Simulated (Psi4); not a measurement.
# C3F6 (SMILES FC(F)=C(F)C(F)(F)F) at DSD-PBEP86/def2-TZVP (density fitting, density fitting for correlation)

Aim: the vertical ionisation energy of C3F6 at DSD-PBEP86/def2-TZVP (density fitting, density fitting for correlation), from 2 runs. 

The results are computed with Psi4 1.11.

## 1. Starting point

The species is C3F6 (9 atoms), meant as a singlet with charge 0. SMILES: `FC(F)=C(F)C(F)(F)F`. Geometry: relaxed at PBE0-D4/def2-TZVP.

Bond lengths: F1–C2 1.301 Å, C2–F3 1.303 Å, C2–C4 1.326 Å, C4–F5 1.331 Å, C4–C6 1.496 Å, C6–F7 1.336 Å, C6–F8 1.336 Å, C6–F9 1.328 Å. Some angles: F1–C2–F3 112.0°, F1–C2–C4 125.6°, F3–C2–C4 122.4°, C2–C4–F5 119.2°, C2–C4–C6 127.4°, F5–C4–C6 113.4°, C4–C6–F7 110.5°, C4–C6–F8 110.5°, C4–C6–F9 111.9°, F7–C6–F8 107.1°.

## 2. A single-point energy at DSD-PBEP86/def2-TZVP (density fitting, density fitting for correlation)

Input file calc.in:

```
memory 2.2 GB

molecule m {
  0 1
  F
  C 1 1.300652
  F 2 1.303319 1 112.02881
  C 2 1.326397 1 125.59299 3 179.99741
  F 4 1.330952 2 119.17521 1 -179.98819
  C 4 1.496042 2 127.37511 1 -0.00305
  F 6 1.335866 4 110.5039 2 -120.70424
  F 6 1.335847 7 107.11166 4 120.41401
  F 6 1.328308 8 108.31767 7 -116.63255
  symmetry c1
}

set {
  basis                def2-TZVP
  puream               true
  e_convergence        1e-09
  d_convergence        1e-08
  scf_type             df
  dft_radial_points    99
  dft_spherical_points 590
  num_frozen_docc      9
}

energy_value, wavefunction = energy("dsd-pbep86", return_wfn=True)
print_variables()
```

Launch:

```sh
$ psi4 calc.in calc.out -n 1
```

calc.out:

```text
[...]
  Running in c1 symmetry.
[...]
  Nuclear repulsion =  512.614799859789173
[...]
  Multiplicity = 1
[...]
  Nalpha       = 36
  Nbeta        = 36
[...]
    Number of basis functions: 279
[...]
   @DF-RKS iter   1:  -711.56510885662624   -3.67059e-01   2.13286e-03 ADIIS/DIIS
[...]
   @DF-RKS iter  12:  -711.68469135901410    4.54747e-13   2.47921e-09 DIIS
[...]
    Orbital Energies [Eh]
    ---------------------
    Doubly Occupied:
       1A    -25.821458     2A    -25.819081     3A    -25.798207
       4A    -25.790691     5A    -25.790467     6A    -25.790450
       7A    -11.159589     8A    -11.092530     9A    -10.999510
      10A     -1.621210    11A     -1.613567    12A     -1.551990
      13A     -1.540218    14A     -1.525453    15A     -1.519035
      16A     -1.044511    17A     -0.930863    18A     -0.850142
      19A     -0.805817    20A     -0.787844    21A     -0.775878
      22A     -0.765043    23A     -0.733036    24A     -0.732945
      25A     -0.669541    26A     -0.654093    27A     -0.652555
      28A     -0.650665    29A     -0.644043    30A     -0.637728
      31A     -0.629386    32A     -0.607504    33A     -0.605837
      34A     -0.591177    35A     -0.543628    36A     -0.386627
[...]
  @DF-RKS Final Energy:  -711.68469135901410
   => Energetics <=
    Nuclear Repulsion Energy =            512.6147998597891728
    One-Electron Energy =               -2008.2770223371874181
    Two-Electron Energy =                 806.4688872960930439
    DFT Exchange-Correlation Energy =     -22.4913561777088660
    Empirical Dispersion Energy =           0.0000000000000000
    VV10 Nonlocal Energy =                  0.0000000000000000
    Total Energy =                       -711.6846913590140957
[...]
 Multipole Moments:
 ------------------------------------------------------------------------------------
     Multipole            Electronic (a.u.)      Nuclear  (a.u.)        Total (a.u.)
 ------------------------------------------------------------------------------------
 L = 1.  Multiply by 2.5417464519 to convert [e a0] to [Debye]
 Dipole X            :         -0.0000349           -0.0001128           -0.0001477
 Dipole Y            :         -0.0692402           -0.3299307           -0.3991709
 Dipole Z            :         -0.2712822            0.0677272           -0.2035551
 Magnitude           :                                                    0.4480760
[...]
```

It took 63 s on 1 thread of AMD EPYC 7R43 (Zen 3), shared host; peak memory 1.5 GiB.

## 3. The doublet cation at the same level

Input file c3f6.xyz:

```xyz
9
C3F6
F      2.023520    -0.271130     0.593250
C      1.311770    -0.079850    -0.478440
F      2.048190    -0.035240    -1.552840
C     -0.006940     0.057990    -0.514960
F     -0.607110     0.248910    -1.687470
C     -0.955770     0.025720     0.641250
F     -1.850240    -0.954150     0.485310
F     -1.637730     1.171760     0.718770
F     -0.325700    -0.164010     1.795120
```

Input file run.py:

```python
import numpy as np
from ase.calculators.psi4 import Psi4
from ase.io import read

a = read('c3f6.xyz')
calc = Psi4(atoms=a, method='dsd-pbep86', basis='def2-TZVP', memory='2200MB', num_threads=1, charge=1, multiplicity=2, label='psi4-calc', reference='uks')
calc.psi4.set_options({'puream': True, 'e_convergence': 1e-09, 'd_convergence': 1e-08, 'scf_type': 'df', 'dft_radial_points': 99, 'dft_spherical_points': 590, 'num_frozen_docc': 9, 'maxiter': 100})
a.calc = calc

print(f'energy: {a.get_potential_energy():.6f} eV')
```

Launch:

```sh
$ python run.py
```

psi4-calc.dat:

```text
[...]
  Running in c1 symmetry.
[...]
  Nuclear repulsion =  512.614789638362709
[...]
  Multiplicity = 2
[...]
  Nalpha       = 36
  Nbeta        = 35
[...]
    Number of basis functions: 279
[...]
   @DF-UKS iter   1:  -711.13716753646599    6.08825e-02   2.30872e-03 ADIIS/DIIS
[...]
   @DF-UKS iter  15:  -711.29417045731554   -4.26326e-11   9.78677e-09 DIIS
[...]
   @S^2 Observed:                7.548764655E-01
[...]
    Orbital Energies [Eh]
    ---------------------
    Alpha Occupied:
       1A    -26.105328     2A    -26.101142     3A    -26.085695
       4A    -25.998674     5A    -25.990948     6A    -25.990923
       7A    -11.433713     8A    -11.382969     9A    -11.346320
      10A     -1.892151    11A     -1.834609    12A     -1.823879
      13A     -1.812873    14A     -1.724591    15A     -1.716297
      16A     -1.375147    17A     -1.186009    18A     -1.108114
      19A     -1.056334    20A     -1.045148    21A     -1.027715
      22A     -0.994621    23A     -0.975016    24A     -0.969364
      25A     -0.947233    26A     -0.923030    27A     -0.920893
      28A     -0.898924    29A     -0.891423    30A     -0.846609
      31A     -0.845180    32A     -0.804989    33A     -0.803800
      34A     -0.784807    35A     -0.784415    36A     -0.721637
[...]
  @DF-UKS Final Energy:  -711.29417045731554
   => Energetics <=
    Nuclear Repulsion Energy =            512.6147896383627085
    One-Electron Energy =               -1990.5860749066896460
    Two-Electron Energy =                 789.0406740673747663
    DFT Exchange-Correlation Energy =     -22.3635592563634233
    Empirical Dispersion Energy =           0.0000000000000000
    VV10 Nonlocal Energy =                  0.0000000000000000
    Total Energy =                       -711.2941704573155448
  UHF NO Occupations:
  HONO-2 :   34  A 1.9994438
  HONO-1 :   35  A 1.9990807
[...]
 Multipole Moments:
 ------------------------------------------------------------------------------------
     Multipole            Electronic (a.u.)      Nuclear  (a.u.)        Total (a.u.)
 ------------------------------------------------------------------------------------
 L = 1.  Multiply by 2.5417464519 to convert [e a0] to [Debye]
 Dipole X            :          1.1177732            0.2371042            1.3548774
 Dipole Y            :         -0.0440921            0.0026219           -0.0414701
 Dipole Z            :         -0.6229118           -0.2391986           -0.8621104
 Magnitude           :                                                    1.6064392
[...]
```

On the terminal:

```text
energy: -19382.226278 eV
```

It took 2.5 min on 1 thread of AMD EPYC 7R43 (Zen 3), shared host; peak memory 1.5 GiB.

## 4. What came out

Level: DSD-PBEP86/def2-TZVP (density fitting, density fitting for correlation), 9 core orbitals frozen.

| quantity | value |
| --- | --- |
| singlet C3F6: total energy | -712.68570 Eh |
| singlet C3F6: HOMO energy (SCF part's orbitals) | -10.52 eV |
| singlet C3F6: LUMO energy (SCF part's orbitals) | 2.06 eV |
| singlet C3F6: HOMO–LUMO gap (SCF part's orbitals) | 12.58 eV |
| doublet cation: total energy | -712.28368 Eh |
| doublet cation: HOMO energy (SCF part's orbitals) (highest over α and β) | -19.64 eV |
| doublet cation: LUMO energy (SCF part's orbitals) (lowest over α and β) | -10.73 eV |
| doublet cation: ⟨S²⟩ | 0.755 |
| vertical ionisation energy (to the doublet cation) | 10.939 eV |

In words: Removing an electron at fixed nuclei costs 10.94 eV (252 kcal/mol). −ε(HOMO) before ionisation, 10.52 eV, is 0.42 eV below this ionisation energy.
